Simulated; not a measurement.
# CuW: from a guess to a relaxed structure, part 2 of 2

Where does this trial cell of CuW go when cell and atoms are let free?

DFT PBE, scalar-relativistic, plane waves, PAW.

### Step 4. Relaxation on the finer mesh

The end of the coarse run is made exact in the group found at a tolerance of 0.06 Å and reduced to its primitive cell.

File input.yaml:

```yaml
crystal:
  lattice:
    - [2.6132636299, 0.0, 0.0]
    - [0.0, 2.6132636299, 0.0]
    - [0.0, 0.0, 4.1119417128]
  atoms:
    - { symbol: Cu, position: [0.0, 0.0, 0.0] }
    - { symbol: W, position: [0.5, 0.5, 0.5] }
basis:
  ecutwfc: 420
kpoints:
  mp_grid: { grid: [22, 22, 14] }
hamiltonian:
  xc: pbe
scf:
  occupations: { method: gaussian, width: 0.1 }
output:
  forces: true
  stress: true
  eigenvalues: true
  write_density: true
  write_potential: true
  elf: true
  volumetric_format: npy
relax:
  adjacent_minimum: "off"
  f_tol: 0.01
  max_steps: 80
  cell: { stress_tol: 0.05 }
```

Command:

```bash
> dft run input.yaml --threads 1 --pin off --max-ram 2560MiB --backend cpu --events-out ev --progress --plain --runs-dir out
```

Standard output:

```text
Warning: RAYON_NUM_THREADS=1 ignored (pool sized by the plan → 1); use --threads N
Engine: dft, x86_64-unknown-linux-gnu
Pseudopotentials: kind: paw
Pseudopotential: Cu, paw, valence charge 19, recommended cutoff 420 eV (normal), Cu.paw
Pseudopotential: W, paw, valence charge 14, recommended cutoff 420 eV (normal), W.paw
Functional definition: PBE
  parameter kappa = 0.804
  parameter beta = 0.06672455060314922
  exchange = pbe_x(kappa = kappa, mu = beta*pi^2/3)
  correlation = pbe_c(beta = beta)
Crystal: 2 atoms, lattice volume = 28.081 Å³
Basis set: ecut = 420 eV, 537 PW (Γ), exchange–correlation on 36×36×60 points (8 copies of the dense FFT grid, shifted against one another)
Bands: 21, of which v1, the nominal top of the filled ones, is band 17 counted from 1 (16 counted from 0)
Symmetry: 16 space group operations
Space group: P4/mmm (ITA 123), of the structure as read, at distance tolerance 3.0e-5 Å
k-points: 624 of 6776
Non-local potential: Cu, projectors of the file, l = 0: 3, l = 1: 2, l = 2: 3, l = 3: 1
Non-local potential: W, projectors of the file, l = 0: 3, l = 1: 2, l = 2: 2, l = 3: 1
PAW form: soft (Blöchl's): semilocal exchange-correlation on the pseudo side does not see the compensation charge
PAW one-centre angular grid: Cu, 590 points (default); XC on 64 Gauss nodes
PAW one-centre angular grid: W, 590 points (default); XC on 64 Gauss nodes
Initial density: superposition of atomic densities (neutral atoms: chi_scale 0, normalization atom), corrected by the library's trained network
Initial wavefunctions: pseudopotential atomic-orbital guess
Functional: x = pbe(κ = 0.804, μ = 0.2195149727645171), c = pbe(β = 0.06672455060314922)
SCF iter   1: F=—  HF=-17009.264281 eV  |F-HF|=—  |Δ(HF+E_count)|=         —  Δρ=1.24e-2  dr2=3.79e-2  ethr=1.77e-3  ⟨swp⟩=4.9  Hψ=50002  notcnv=0
preconditioner: auto → none  [metal: Δε(μ)=0.001 eV  Ē_g=7.438 eV  σ=0.100 eV  W_gap=0.01  n_scr=6 (ndim 8)  ℏωp=28.9 eV  f_vac=0.000  D(μ)=2.02/eV (n_scr^D=20)  sad-step TF]
SCF iter   2: F=—  HF=-17009.262361 eV  |F-HF|=—  |Δ(HF+E_count)|=   1.92e-3  Δρ=6.17e-3  dr2=1.24e-2  ethr=1.15e-4  ⟨swp⟩=1.1  Hψ=18193  notcnv=0
SCF iter   3: F=—  HF=-17009.261073 eV  |F-HF|=—  |Δ(HF+E_count)|=   1.29e-3  Δρ=2.67e-3  dr2=1.23e-3  ethr=3.76e-5  ⟨swp⟩=1.1  Hψ=13100  notcnv=0  defer=1
SCF iter   4: F=—  HF=-17009.260790 eV  |F-HF|=—  |Δ(HF+E_count)|=   2.84e-4  Δρ=2.53e-4  dr2=4.95e-6  ethr=3.73e-6  ⟨swp⟩=2.0  Hψ=17328  notcnv=0  defer=1
SCF iter   5: F=—  HF=-17009.260776 eV  |F-HF|=—  |Δ(HF+E_count)|=   1.33e-5  Δρ=6.40e-5  dr2=2.57e-7  ethr=1.50e-8  ⟨swp⟩=2.0  Hψ=23141  notcnv=0  defer=1
SCF iter   6: F=-17009.260777 eV  HF=-17009.260777 eV  |F-HF|=8.58e-8  |Δ(HF+E_count)|=   1.10e-6  Δρ=1.57e-5  dr2=8.38e-8  ethr=3.03e-10  ⟨swp⟩=10.1  Hψ=94249  notcnv=0
SCF 1 converged in 6 iterations: F = -17009.260777 eV  dr2 = 8.38e-8
relax step   1: F+E_penalty+E_count = -17009.26077719 eV  Δ(F+E_penalty+E_count) = +0.000e0 eV  max|allowed force component| = 1.149e-29 eV/Å  Δτ_max = 0.0000 Å  P = +1.275 GPa  Ω = 28.081 Å³  (6 SCF iters, dr2 threshold 1.00e-7 eV, accepted)
Crystal: 2 atoms, lattice volume = 28.263 Å³
Initial density: handed on by an earlier stage of this run
Initial wavefunctions: those handed on with the density
iter 1 solved again at ethr=3.75e-6 eV; its pass at ethr=3.10e-3 eV (dr2=1.24e-3 eV) is discarded
SCF iter   1: F=—  HF=-17009.267236 eV  |F-HF|=—  |Δ(HF+E_count)|=         —  Δρ=2.07e-3  dr2=1.23e-3  ethr=3.75e-6  ⟨swp⟩=2.4  Hψ=75275  notcnv=0
preconditioner: auto → none  [metal: Δε(μ)=0.001 eV  Ē_g=7.449 eV  σ=0.100 eV  W_gap=0.01  n_scr=6 (ndim 8)  ℏωp=28.8 eV  f_vac=0.000  D(μ)=2.12/eV (n_scr^D=20)]
SCF iter   2: F=—  HF=-17009.267113 eV  |F-HF|=—  |Δ(HF+E_count)|=   1.23e-4  Δρ=6.41e-4  dr2=1.06e-4  ethr=3.71e-6  ⟨swp⟩=1.0  Hψ=13114  notcnv=0
SCF iter   3: F=—  HF=-17009.267080 eV  |F-HF|=—  |Δ(HF+E_count)|=   3.32e-5  Δρ=3.89e-4  dr2=2.49e-5  ethr=3.22e-7  ⟨swp⟩=2.0  Hψ=18540  notcnv=0
SCF iter   4: F=—  HF=-17009.267075 eV  |F-HF|=—  |Δ(HF+E_count)|=   5.45e-6  Δρ=4.82e-5  dr2=1.77e-7  ethr=7.54e-8  ⟨swp⟩=2.0  Hψ=19668  notcnv=0
iter 5 did not close the SCF: its close was put off for the readings that it lacked (scf_convergence_deferred on its scf_iter line)
SCF iter   5: F=-17009.267075 eV  HF=-17009.267075 eV  |F-HF|=3.87e-8  |Δ(HF+E_count)|=   2.04e-7  Δρ=1.52e-5  dr2=4.27e-8  ethr=5.38e-10  ⟨swp⟩=2.1  Hψ=20041  notcnv=0
SCF iter   6: F=-17009.267075 eV  HF=-17009.267075 eV  |F-HF|=2.00e-10  |Δ(HF+E_count)|=   3.75e-9  Δρ=9.69e-7  dr2=2.74e-10  ethr=1.29e-10  ⟨swp⟩=5.9  Hψ=75369  notcnv=0
SCF 2 converged in 6 iterations: F = -17009.267075 eV  dr2 = 2.74e-10
relax step   2: F+E_penalty+E_count = -17009.26707496 eV  Δ(F+E_penalty+E_count) = -6.298e-3 eV  max|allowed force component| = 1.676e-30 eV/Å  Δτ_max = 0.0000 Å  P = -0.571 GPa  Ω = 28.263 Å³  energy of the carried Pulay correction = -9.476e-5 eV  (6 SCF iters, dr2 threshold 2.00e-7 eV, accepted)
Crystal: 2 atoms, lattice volume = 27.701 Å³
Basis set: ecut = 420 eV, 529 PW (Γ), exchange–correlation on 36×36×60 points (8 copies of the dense FFT grid, shifted against one another)
iter 1 solved again at ethr=8.37e-5 eV; its pass at ethr=3.10e-3 eV (dr2=2.76e-2 eV) is discarded
SCF iter   1: F=—  HF=-17009.267963 eV  |F-HF|=—  |Δ(HF+E_count)|=         —  Δρ=1.13e-2  dr2=2.76e-2  ethr=8.37e-5  ⟨swp⟩=1.7  Hψ=71448  notcnv=0
preconditioner: auto → none  [metal: Δε(μ)=0.002 eV  Ē_g=7.540 eV  σ=0.100 eV  W_gap=0.01  n_scr=6 (ndim 8)  ℏωp=29.1 eV  f_vac=0.000  D(μ)=2.24/eV (n_scr^D=28)]
SCF iter   2: F=—  HF=-17009.264652 eV  |F-HF|=—  |Δ(HF+E_count)|=   3.31e-3  Δρ=1.48e-3  dr2=7.25e-4  ethr=8.35e-5  ⟨swp⟩=2.3  Hψ=16282  notcnv=0
SCF iter   3: F=—  HF=-17009.264369 eV  |F-HF|=—  |Δ(HF+E_count)|=   2.83e-4  Δρ=1.21e-3  dr2=2.72e-4  ethr=2.20e-6  ⟨swp⟩=2.2  Hψ=21257  notcnv=0
SCF iter   4: F=—  HF=-17009.264336 eV  |F-HF|=—  |Δ(HF+E_count)|=   3.24e-5  Δρ=1.66e-4  dr2=2.25e-6  ethr=8.23e-7  ⟨swp⟩=2.0  Hψ=14674  notcnv=0
SCF iter   5: F=—  HF=-17009.264318 eV  |F-HF|=—  |Δ(HF+E_count)|=   1.79e-5  Δρ=6.45e-5  dr2=4.77e-7  ethr=6.81e-9  ⟨swp⟩=2.0  Hψ=18915  notcnv=0
SCF iter   6: F=-17009.264318 eV  HF=-17009.264318 eV  |F-HF|=3.94e-8  |Δ(HF+E_count)|=   1.94e-7  Δρ=1.24e-5  dr2=2.49e-8  ethr=6.06e-10  ⟨swp⟩=9.9  Hψ=97458  notcnv=0
SCF 3 converged in 6 iterations: F = -17009.264318 eV  dr2 = 2.49e-8
relax step   3: F+E_penalty+E_count = -17009.26431839 eV  Δ(F+E_penalty+E_count) = +2.757e-3 eV  max|allowed force component| = 1.119e-29 eV/Å  Δτ_max = 0.0000 Å  P = +3.455 GPa  Ω = 27.701 Å³  energy of the carried Pulay correction = +1.706e-4 eV  (6 SCF iters, dr2 threshold 2.00e-7 eV, rejected (line search))
Crystal: 2 atoms, lattice volume = 28.133 Å³
iter 1 solved again at ethr=4.35e-5 eV; its pass at ethr=3.10e-3 eV (dr2=1.43e-2 eV) is discarded
SCF iter   1: F=—  HF=-17009.271226 eV  |F-HF|=—  |Δ(HF+E_count)|=         —  Δρ=7.78e-3  dr2=1.43e-2  ethr=4.35e-5  ⟨swp⟩=1.0  Hψ=68266  notcnv=0
preconditioner: auto → none  [metal: Δε(μ)=0.002 eV  Ē_g=7.509 eV  σ=0.100 eV  W_gap=0.01  n_scr=6 (ndim 8)  ℏωp=28.9 eV  f_vac=0.000  D(μ)=2.10/eV (n_scr^D=20)]
SCF iter   2: F=—  HF=-17009.269498 eV  |F-HF|=—  |Δ(HF+E_count)|=   1.73e-3  Δρ=8.22e-4  dr2=2.88e-4  ethr=4.33e-5  ⟨swp⟩=2.2  Hψ=15948  notcnv=0
SCF iter   3: F=—  HF=-17009.269357 eV  |F-HF|=—  |Δ(HF+E_count)|=   1.41e-4  Δρ=7.60e-4  dr2=1.20e-4  ethr=8.73e-7  ⟨swp⟩=2.0  Hψ=22832  notcnv=0
SCF iter   4: F=—  HF=-17009.269340 eV  |F-HF|=—  |Δ(HF+E_count)|=   1.69e-5  Δρ=1.12e-4  dr2=1.03e-6  ethr=3.65e-7  ⟨swp⟩=1.9  Hψ=14779  notcnv=0
SCF iter   5: F=—  HF=-17009.269322 eV  |F-HF|=—  |Δ(HF+E_count)|=   1.88e-5  Δρ=3.67e-5  dr2=1.22e-7  ethr=3.13e-9  ⟨swp⟩=2.0  Hψ=18650  notcnv=0
SCF iter   6: F=—  HF=-17009.269322 eV  |F-HF|=—  |Δ(HF+E_count)|=   1.27e-7  Δρ=6.75e-6  dr2=7.97e-9  ethr=3.69e-10  ⟨swp⟩=2.0  Hψ=21222  notcnv=0
SCF iter   7: F=—  HF=-17009.269322 eV  |F-HF|=—  |Δ(HF+E_count)|=   2.32e-9  Δρ=3.70e-7  dr2=1.85e-11  ethr=1.00e-12  ⟨swp⟩=5.7  Hψ=78516  notcnv=0
SCF iter   8: F=-17009.269322 eV  HF=-17009.269322 eV  |F-HF|=0.00e0  |Δ(HF+E_count)|=  7.28e-12  Δρ=6.84e-8  dr2=7.93e-13  ethr=1.00e-12  ⟨swp⟩=5.9  Hψ=59368  notcnv=0
SCF 4 converged in 8 iterations: F = -17009.269322 eV  dr2 = 7.93e-13
relax step   4: F+E_penalty+E_count = -17009.26932177 eV  Δ(F+E_penalty+E_count) = -2.247e-3 eV  max|allowed force component| = 2.041e-28 eV/Å  Δτ_max = 0.0000 Å  P = +0.100 GPa  Ω = 28.133 Å³  energy of the carried Pulay correction = -3.727e-5 eV  (8 SCF iters, accepted)
Crystal: 2 atoms, lattice volume = 28.144 Å³
iter 1 solved again at ethr=2.21e-8 eV; its pass at ethr=3.10e-3 eV (dr2=7.28e-6 eV) is discarded
SCF iter   1: F=—  HF=-17009.269348 eV  |F-HF|=—  |Δ(HF+E_count)|=         —  Δρ=1.50e-4  dr2=6.45e-6  ethr=2.21e-8  ⟨swp⟩=2.9  Hψ=69394  notcnv=0
preconditioner: auto → none  [metal: Δε(μ)=0.004 eV  Ē_g=7.465 eV  σ=0.100 eV  W_gap=0.02  n_scr=6 (ndim 8)  ℏωp=28.9 eV  f_vac=0.000  D(μ)=2.16/eV (n_scr^D=28)]
SCF iter   2: F=—  HF=-17009.269324 eV  |F-HF|=—  |Δ(HF+E_count)|=   2.46e-5  Δρ=3.61e-5  dr2=4.47e-7  ethr=1.95e-8  ⟨swp⟩=1.0  Hψ=13128  notcnv=0
SCF iter   3: F=—  HF=-17009.269323 eV  |F-HF|=—  |Δ(HF+E_count)|=   6.78e-8  Δρ=2.46e-5  dr2=1.07e-7  ethr=1.35e-9  ⟨swp⟩=2.1  Hψ=19783  notcnv=0
iter 4 did not close the SCF: its close was put off for the readings that it lacked (scf_convergence_deferred on its scf_iter line)
SCF iter   4: F=-17009.269323 eV  HF=-17009.269323 eV  |F-HF|=7.20e-10  |Δ(HF+E_count)|=   1.86e-8  Δρ=3.02e-6  dr2=6.45e-10  ethr=3.24e-10  ⟨swp⟩=2.0  Hψ=17439  notcnv=0
iter 5 did not close the SCF: its close was put off for the readings that it lacked (scf_convergence_deferred on its scf_iter line)
SCF iter   5: F=-17009.269323 eV  HF=-17009.269323 eV  |F-HF|=2.04e-10  |Δ(HF+E_count)|=   1.07e-9  Δρ=8.85e-7  dr2=1.40e-10  ethr=1.95e-12  ⟨swp⟩=2.0  Hψ=23272  notcnv=0
SCF iter   6: F=-17009.269323 eV  HF=-17009.269323 eV  |F-HF|=7.28e-12  |Δ(HF+E_count)|=  2.91e-11  Δρ=1.49e-7  dr2=3.96e-12  ethr=1.00e-12  ⟨swp⟩=4.7  Hψ=65865  notcnv=0
SCF 5 converged in 6 iterations: F = -17009.269323 eV  dr2 = 3.96e-12
relax step   5: F+E_penalty+E_count = -17009.26932344 eV  Δ(F+E_penalty+E_count) = -1.664e-6 eV  max|allowed force component| = 6.360e-30 eV/Å  Δτ_max = 0.0000 Å  P = +0.000 GPa  Ω = 28.144 Å³  energy of the carried Pulay correction = -4.279e-5 eV  (6 SCF iters, accepted)
Basis set: ecut = 420 eV, 529 PW (Γ), exchange–correlation on 36×36×54 points (8 copies of the dense FFT grid, shifted against one another)
Initial wavefunctions: pseudopotential atomic-orbital guess (no wavefunctions were taken with the density)
iter 1 solved again at ethr=1.60e-8 eV; its pass at ethr=3.10e-3 eV (dr2=5.28e-6 eV) is discarded
SCF iter   1: F=—  HF=-17009.269330 eV  |F-HF|=—  |Δ(HF+E_count)|=         —  Δρ=2.71e-4  dr2=5.65e-7  ethr=1.60e-8  ⟨swp⟩=3.5  Hψ=88953  notcnv=0
preconditioner: auto → none  [metal: Δε(μ)=0.004 eV  Ē_g=7.464 eV  σ=0.100 eV  W_gap=0.02  n_scr=6 (ndim 8)  ℏωp=28.9 eV  f_vac=0.000  D(μ)=2.16/eV (n_scr^D=28)]
SCF iter   2: F=—  HF=-17009.269343 eV  |F-HF|=—  |Δ(HF+E_count)|=   1.33e-5  Δρ=1.36e-4  dr2=1.48e-7  ethr=1.71e-9  ⟨swp⟩=1.1  Hψ=13226  notcnv=0
SCF iter   3: F=—  HF=-17009.269353 eV  |F-HF|=—  |Δ(HF+E_count)|=   1.01e-5  Δρ=1.17e-5  dr2=1.83e-8  ethr=4.49e-10  ⟨swp⟩=2.4  Hψ=18593  notcnv=0
SCF iter   4: F=—  HF=-17009.269353 eV  |F-HF|=—  |Δ(HF+E_count)|=   6.12e-9  Δρ=2.07e-6  dr2=1.39e-10  ethr=5.55e-11  ⟨swp⟩=2.0  Hψ=17672  notcnv=0
iter 5 did not close the SCF: its close was put off for the readings that it lacked (scf_convergence_deferred on its scf_iter line)
SCF iter   5: F=-17009.269353 eV  HF=-17009.269353 eV  |F-HF|=3.64e-12  |Δ(HF+E_count)|=   1.87e-9  Δρ=1.68e-7  dr2=5.03e-12  ethr=1.00e-12  ⟨swp⟩=1.7  Hψ=18596  notcnv=0
SCF iter   6: F=-17009.269353 eV  HF=-17009.269353 eV  |F-HF|=3.64e-12  |Δ(HF+E_count)|=  3.64e-12  Δρ=4.91e-8  dr2=3.02e-13  ethr=1.00e-12  ⟨swp⟩=4.0  Hψ=54634  notcnv=0
SCF 6 converged in 6 iterations: F = -17009.269353 eV  dr2 = 3.02e-13
relax step   6: F+E_penalty+E_count = -17009.26935307 eV  Δ(F+E_penalty+E_count) = -2.963e-5 eV  max|allowed force component| = 6.607e-30 eV/Å  Δτ_max = 0.0000 Å  P = -0.003 GPa  Ω = 28.144 Å³  stress off target by 5.97e-3 GPa  SCF on the basis re-selected at this cell (its energy is not comparable with the rows above)  (6 SCF iters)
basis re-selected at this cell: Δ(F+E_penalty+E_count) = -2.963e-5 eV, ΔP = -0.004 GPa vs the last step (what re-selecting the basis moved, of the pressure what is left beyond the Pulay correction that the steps carried, after the strain that the cell walked since its last selection, with what the two solves' SCF thresholds leave and, on support functions, any second-order correction that the steps lacked; it is no measure of the basis error at this ecutwfc). The dense FFT grid was sized anew with the basis: this SCF ran on 18×18×27 points, the steps before it on 18×18×30, so part of this shift can come from that change (see relax.cell in the input reference). This SCF's stress stands 5.97e-3 GPa from its target on what of the cell is left free (relax.cell.stress_tol is 5.00e-2 GPa) and its largest allowed force component is 6.61e-30 eV/Å (relax.f_tol is 1.00e-2 eV/Å): within both
SCF converged after 6 iterations
Free energy (F): -17009.269353 eV
Harris-Foulkes:  -17009.269353 eV  (|F-HF|=3.64e-12)
Internal energy: -17009.258541 eV  (E = F + TS)
E sigma→0 (E₀):  -17009.263947 eV
Entropy (-TS):   -0.010813 eV (-5.406 meV/atom)
Fermi energy:    19.570090 eV
--- Per-component energies (eV) ---
  E_band       = -431.534125
  E_kinetic    = 748.602735
  E_local      = -5010.395829  (includes V_loc(G=0)·N_el)
  E_nonlocal   = 385.141640
  E_hartree    = 2183.223147
  E_xc         = -356.681215
  E_vxc        = -354.666477  (∫ρ·V_xc dr)
  E_paw        = -10219.931383  (= ΣΔE_a)
  E_vpaw       = -566.662727  (= ΣTr[D̂ρ^β])
  E_aug_tail   = 0.000217  (compensation charges beyond the density's cutoff)
  E_ewald      = -4739.217851
  E_smearing   = -0.010813  (= −TS)
  E_closure    = -0.000000  (closes the sum)
  Σ components = -17009.269353   (vs F -17009.269353, Δ=0.00e0)
--- Forces (eV/Å), atoms counted from 1 ---
  atom   1  Cu    -0.00000000    -0.00000000     0.00000000
  atom   2  W      0.00000000     0.00000000     0.00000000
  max |Σ_I F_I| component: 1.20e-29 eV/Å
--- Stress (GPa, compression-positive) ---
       -0.005968       0.000000       0.000000
        0.000000      -0.005968       0.000000
        0.000000       0.000000       0.002013
  P = ⅓ Tr σ = -0.0033 GPa (-0.033 kbar)
--- Band table (eV; the first three rows and the last of 624) ---
  k-point 0: bands = ["-93.3897", "-54.2578", "-50.7885", "-50.6997", "-50.6997", "-18.5970", "-17.8931", "-17.8931", "10.2843", "14.1642", "14.9289", "16.6013", "16.6013", "16.8042", "17.2320", "17.9450", "20.7606", "22.7220", "22.7220", "24.5211", "29.5274"]
  k-point 1: bands = ["-93.3897", "-54.2579", "-50.7884", "-50.6997", "-50.6997", "-18.5982", "-17.8931", "-17.8931", "10.3464", "14.1729", "14.9494", "16.6112", "16.6112", "16.7776", "17.2328", "17.8747", "20.6237", "22.6712", "22.6712", "24.5193", "29.7472"]
  k-point 2: bands = ["-93.3897", "-54.2579", "-50.7883", "-50.6998", "-50.6998", "-18.6014", "-17.8932", "-17.8932", "10.5305", "14.1910", "15.0102", "16.6392", "16.6392", "16.7000", "17.2349", "17.6679", "20.2750", "22.5319", "22.5319", "24.5142", "30.3357"]
  k-point 623: bands = ["-93.3844", "-54.0808", "-50.7822", "-50.7326", "-50.7326", "-18.9282", "-18.9282", "-18.3395", "14.4930", "15.5056", "16.0164", "16.0164", "16.6700", "16.6700", "16.7515", "17.6591", "21.6020", "25.2505", "27.1014", "27.8631", "27.8631"]
--- Relaxed structure (5 steps of the walk, 4 accepted, 1 SCFs on fresh bases) ---
  F+E_penalty+E_count = -17009.26935307 eV   max|allowed force component| = 6.607e-30 eV/Å   (the final SCF, on the basis selected at the relaxed cell)
  cell:  # Å, volume = 28.1435 Å³
    - [2.6499841191743663, -3.3116866657501814e-34, 0.0]
    - [-3.3116866657501814e-34, 2.6499841191743663, 0.0]
    - [0.0, 0.0, 4.007673339336955]
  atoms:
    - { symbol: Cu, position: [-6.434446986835036e-86, 2.5909546144777868e-36, 0.0] }
    - { symbol: W, position: [0.5, 0.5, 0.5] }
```

Wall time 2.2 min (1 thread of Intel Xeon Platinum 8259CL at 2.50GHz (Skylake/Cascade Lake), shared host); peak memory 0.68 GiB.

Step by step:

| step | E - E(step 1) (eV/cell) | largest force component (eV/Å) | pressure (GPa) | volume (Å³) |
| --- | --- | --- | --- | --- |
| 1 | 0.0000 | 0.0000 | 1.27 | 28.08 |
| 2 | -0.0063 | 0.0000 | -0.57 | 28.26 |
| 3 | -0.0035 | 0.0000 | 3.46 | 27.70 |
| 4 | -0.0085 | 0.0000 | 0.10 | 28.13 |
| 5 | -0.0085 | 0.0000 | 0.00 | 28.14 |
| 6 | -0.0086 | 0.0000 | 0.00 | 28.14 |

Step 1 is the start. Step 6 repeats the geometry before it on a plane-wave basis chosen anew for that cell, so its energy need not be comparable with the rows above. Step 3 was tried and not accepted.

|  | before | after | change |
| --- | --- | --- | --- |
| a (Å) | 2.613 | 2.650 | +1.4 % |
| b (Å) | 2.613 | 2.650 | +1.4 % |
| c (Å) | 4.112 | 4.008 | -2.5 % |
| volume (Å³/atom) | 14.04 | 14.07 | +0.2 % |
| shortest distance (Å) | 2.613 | 2.650 | +1.4 % |
| space group (0.01 Å) | P4/mmm | P4/mmm | same |

The run keeps the 16 symmetry operations of the start, so it could not have lowered the symmetry.

Density in a lattice plane of the grid's cell (edges 2.65 and 4.01 Å, at 0.000 of the third edge), which holds Cu.

Values in e/Å³, 12 rows by 8 columns:
```
25.88 10.81  1.77  0.36  0.25  0.36  1.77 10.81
 3.12  1.74  0.58  0.29  0.24  0.29  0.58  1.74
 0.44  0.38  0.31  0.28  0.27  0.28  0.31  0.38
 0.26  0.26  0.28  0.32  0.34  0.32  0.28  0.26
 0.23  0.25  0.30  0.39  0.44  0.39  0.30  0.25
 0.23  0.25  0.31  0.42  0.50  0.42  0.31  0.25
 0.23  0.25  0.30  0.39  0.44  0.39  0.30  0.25
 0.26  0.26  0.28  0.32  0.34  0.32  0.28  0.26
 0.44  0.38  0.31  0.28  0.27  0.28  0.31  0.38
 3.12  1.74  0.58  0.29  0.24  0.29  0.58  1.74
25.88 10.81  1.77  0.36  0.25  0.36  1.77 10.81
69.88 26.26  3.23  0.43  0.27  0.43  3.23 26.26
```
Columns run along the first of these edges and rows up along the second, over one cell in 8 and 12 even steps from the bottom left corner. Atoms in the plane (fractional): Cu at (1.00, 0.00).

ELF in the same plane.

Ten even steps from '0' (0.17) to '9' (0.93):
```
8742000000000247
4320000010000023
1100001121100001
0000012232210000
0001123333321100
1112233333332211
2222333333333222
3332222333222233
3332222333222233
3332222333222233
3332222333222233
3332222333222233
2222333333333222
1112233333332211
0001123333321100
0000012232210000
1100001121100001
4320000010000023
8742000000000247
9962000000000269
```
Columns run along the first of these edges and rows up along the second, over one cell in 16 and 20 even steps from the bottom left corner. Atoms in the plane (fractional): Cu at (1.00, 0.00).

Both are smooth fields of the valence electrons: close to the nuclei they are not physical.

Outside the cores ELF peaks at 0.45 between the atoms, 1.9 Å from W.

### Step 5. What came out

What follows sums up all 2 parts. Changes of volume or cell count from the first structure of part 1.

| quantity | value |
| --- | --- |
| symmetry at the end (tolerance 0.05 Å) | space group P4/mmm (No. 123) |
| conventional cell | a = 2.650 Å, b = 2.650 Å, c = 4.008 Å, α = 90.00°, β = 90.00°, γ = 90.00° |
| volume | 14.07 Å³/atom |
| energy over the elements | +0.37 eV/atom |
| gap on the mesh | none (metal) |

The space group P4/mmm (No. 123) is kept, and the volume per atom shrinks by 6.9 % from the first guess. With a positive formation energy it can't be a ground state. No finished test with a distortion of lower symmetry is shown, so the end may be a saddle point. Spin-orbit coupling is left out for W.
